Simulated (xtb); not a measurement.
# C2H10GeSSi (SMILES CC[S][GeH2][SiH3]): GFN0-xTB

Aim: the vertical singlet–triplet gap of C2H10GeSSi at GFN0-xTB, from 2 runs. 

Program for the calculation: xtb 6.7.1.

18 further runs of the same task are left out: 18 set aside as unsound or not needed.

**1. The structure to begin with**

The species is C2H10GeSSi (15 atoms), meant as a singlet with charge 0. As SMILES, `CC[S][GeH2][SiH3]`. The shape comes from GFN2-xTB, which is rough for such elements, and wasn't checked as a minimum. This is one conformer, not always the lowest.

Bond lengths: C1–C2 1.515 Å, C2–S3 1.833 Å, S3–Ge4 2.224 Å, Ge4–Si5 2.360 Å, C1–H6 1.091 Å, C1–H7 1.089 Å, C1–H8 1.088 Å, C2–H9 1.090 Å, C2–H10 1.092 Å, Ge4–H11 1.515 Å, Ge4–H12 1.529 Å, Si5–H13 1.465 Å, Si5–H14 1.463 Å, Si5–H15 1.459 Å. Some angles: C1–C2–S3 112.5°, C2–S3–Ge4 100.2°, S3–Ge4–Si5 114.0°, C1–C2–H9 110.8°, C1–C2–H10 111.3°, S3–C2–H9 104.6°, S3–C2–H10 108.3°, C2–C1–H6 110.7°, C2–C1–H7 110.1°, C2–C1–H8 110.1°.

**2. Energy and forces at GFN0-xTB**

Contents of in.coord:

```
$coord angs
     1.1100400     0.0039500     1.7613300  C
     1.6202000     0.1796200     0.3456800  C
     1.3360600    -1.3046700    -0.6923300  S
    -0.8738200    -1.2106900    -0.9196100  Ge
    -1.7111500     0.9680400    -1.2675700  Si
     0.0254200    -0.1136300     1.7682300  H
     1.3703900     0.8736800     2.3626000  H
     1.5546600    -0.8802200     2.2128600  H
     2.7008800     0.3179000     0.3375800  H
     1.1499800     1.0354200    -0.1428000  H
    -1.1239100    -2.2111800    -2.0289500  H
    -1.4935100    -1.9351300     0.2761700  H
    -1.8120100     1.6765900     0.0107300  H
    -0.8187400     1.7207400    -2.1491500  H
    -3.0345000     0.8795800    -1.8747700  H
$end
```

Run with:

```
xtb in.coord --grad --gfn 0 | tee out.txt
```

What it wrote:

```text
* xtb version 6.7.1
[...]
          :  # basis functions                  58          :
[...]
          :  # electrons                        32          :
[...]
 Zeroth order Hamiltonian       ...        0 min,  0.000 sec ( 11.132%)
[...]
         ::                     SUMMARY                     ::
         :::::::::::::::::::::::::::::::::::::::::::::::::::::
         :: total energy             -17.028339986906 Eh    ::
         :: gradient norm              0.020852397454 Eh/a0 ::
         :: HOMO-LUMO gap              4.194562364261 eV    ::
         ::.................................................::
         :: H0 energy                -17.102381864035 Eh    ::
         :: repulsion energy           0.176699218933 Eh    ::
         :: electrostat energy        -0.097817031739 Eh    ::
         :: -> Gsolv                   0.000000000000 Eh    ::
         ::    -> Gsasa                0.000000000000 Eh    ::
         ::    -> Gshift               0.000000000000 Eh    ::
         :: dispersion energy         -0.004840310065 Eh    ::
         :: short-range corr.          0.000000000000 Eh    ::
         :: add. restraining           0.000000000000 Eh    ::
         :: total charge              -0.000000000000 e     ::
         :::::::::::::::::::::::::::::::::::::::::::::::::::::
[...]
        16        2.0000           -0.4026400             -10.9564 (HOMO)
        17                         -0.2484926              -6.7618 (LUMO)
[...]
     #   Z          covCN         q      C6AA      α(0)
     1   6 C        3.776    -0.358    31.480     8.091
     2   6 C        3.794    -0.130    25.745     7.313
     3  16 S        1.882    -0.189   146.393    20.400
     4  32 Ge       3.684     0.521   176.407    23.695
     5  14 Si       3.685     0.355   142.522    22.073
     6   1 H        0.924     0.092     1.862     2.134
     7   1 H        0.925     0.109     1.707     2.043
     8   1 H        0.925     0.120     1.611     1.985
     9   1 H        0.925     0.087     1.912     2.162
    10   1 H        0.924     0.049     2.326     2.385
    11   1 H        0.934    -0.147     7.519     4.287
    12   1 H        0.930    -0.144     7.385     4.249
    13   1 H        0.918    -0.119     6.290     3.923
    14   1 H        0.918    -0.120     6.321     3.932
[...]
          | TOTAL ENERGY              -17.028339986906 Eh   |
          | GRADIENT NORM               0.020852397454 Eh/α |
          | HOMO-LUMO GAP               4.194562364261 eV   |
           -------------------------------------------------
[...]
```

Standard error:

```text
normal termination of xtb
```

It took 0.029 s on 1 thread of AMD EPYC 9R45 (Zen 5), shared host.

**3. The triplet at the same level**

Contents of mol.xyz:

```xyz
15

C      1.110040     0.003950     1.761330
C      1.620200     0.179620     0.345680
S      1.336060    -1.304670    -0.692330
Ge    -0.873820    -1.210690    -0.919610
Si    -1.711150     0.968040    -1.267570
H      0.025420    -0.113630     1.768230
H      1.370390     0.873680     2.362600
H      1.554660    -0.880220     2.212860
H      2.700880     0.317900     0.337580
H      1.149980     1.035420    -0.142800
H     -1.123910    -2.211180    -2.028950
H     -1.493510    -1.935130     0.276170
H     -1.812010     1.676590     0.010730
H     -0.818740     1.720740    -2.149150
H     -3.034500     0.879580    -1.874770
```

Run with:

```
xtb mol.xyz -u 2 --grad --gfn 0 > run.log 2> xtb.err
```

What it wrote:

```text
* xtb version 6.7.1
[...]
          :  # basis functions                  58          :
[...]
          :  # electrons                        32          :
[...]
 Zeroth order Hamiltonian       ...        0 min,  0.000 sec ( 11.324%)
[...]
         ::                     SUMMARY                     ::
         :::::::::::::::::::::::::::::::::::::::::::::::::::::
         :: total energy             -16.874237271041 Eh    ::
         :: gradient norm              0.056199961812 Eh/a0 ::
         :: HOMO-LUMO gap              0.193490738266 eV    ::
         ::.................................................::
         :: H0 energy                -16.948279148170 Eh    ::
         :: repulsion energy           0.176699218933 Eh    ::
         :: electrostat energy        -0.097817031739 Eh    ::
         :: -> Gsolv                   0.000000000000 Eh    ::
         ::    -> Gsasa                0.000000000000 Eh    ::
         ::    -> Gshift               0.000000000000 Eh    ::
         :: dispersion energy         -0.004840310065 Eh    ::
         :: short-range corr.          0.000000000000 Eh    ::
         :: add. restraining           0.000000000000 Eh    ::
         :: total charge              -0.000000000000 e     ::
         :::::::::::::::::::::::::::::::::::::::::::::::::::::
[...]
        17        0.9768           -0.2484926              -6.7618 (HOMO)
        18        0.0232           -0.2413820              -6.5683 (LUMO)
[...]
     #   Z          covCN         q      C6AA      α(0)
     1   6 C        3.776    -0.358    31.480     8.091
     2   6 C        3.794    -0.130    25.745     7.313
     3  16 S        1.882    -0.189   146.393    20.400
     4  32 Ge       3.684     0.521   176.407    23.695
     5  14 Si       3.685     0.355   142.522    22.073
     6   1 H        0.924     0.092     1.862     2.134
     7   1 H        0.925     0.109     1.707     2.043
     8   1 H        0.925     0.120     1.611     1.985
     9   1 H        0.925     0.087     1.912     2.162
    10   1 H        0.924     0.049     2.326     2.385
    11   1 H        0.934    -0.147     7.519     4.287
    12   1 H        0.930    -0.144     7.385     4.249
    13   1 H        0.918    -0.119     6.290     3.923
    14   1 H        0.918    -0.120     6.321     3.932
[...]
          | TOTAL ENERGY              -16.874237271041 Eh   |
          | GRADIENT NORM               0.056199961812 Eh/α |
          | HOMO-LUMO GAP               0.193490738266 eV   |
           -------------------------------------------------
[...]
```

Standard error:

```text
normal termination of xtb
```

Wall time 0.029 s (1 thread of AMD EPYC 9R45 (Zen 5), shared host).

**4. Summary of results**

Level: GFN0-xTB.

| quantity | value |
| --- | --- |
| singlet: total energy | -17.02834 Eh |
| singlet: dipole moment | 3.12 D |
| singlet: HOMO energy | -10.96 eV |
| singlet: LUMO energy | -6.76 eV |
| singlet: HOMO–LUMO gap | 4.19 eV |
| singlet: dispersion energy | -12.71 kJ/mol |
| singlet: largest force on an atom | 0.543 eV/Å |
| singlet: mean polarisability (D4 model) | 112.7 bohr³ |
| triplet: total energy | -16.87424 Eh |
| triplet: dipole moment | 3.88 D |
| triplet: HOMO energy (partly filled) | -6.76 eV |
| triplet: LUMO energy | -6.57 eV |
| triplet: dispersion energy | -12.71 kJ/mol |
| triplet: largest force on an atom | 1.744 eV/Å |
| triplet: mean polarisability (D4 model) | 112.7 bohr³ |
| vertical energy of the triplet above the singlet | 4.193 eV |

In words: The method runs without spin polarisation, so open shells lack the exchange term that lowers high spin: such gaps come out too high and can have the wrong sign. The largest force (singlet) is 0.54 eV/Å: the shape isn't a stationary point for this species at this level. At this shape the triplet lies 4.19 eV (405 kJ/mol) above the singlet.
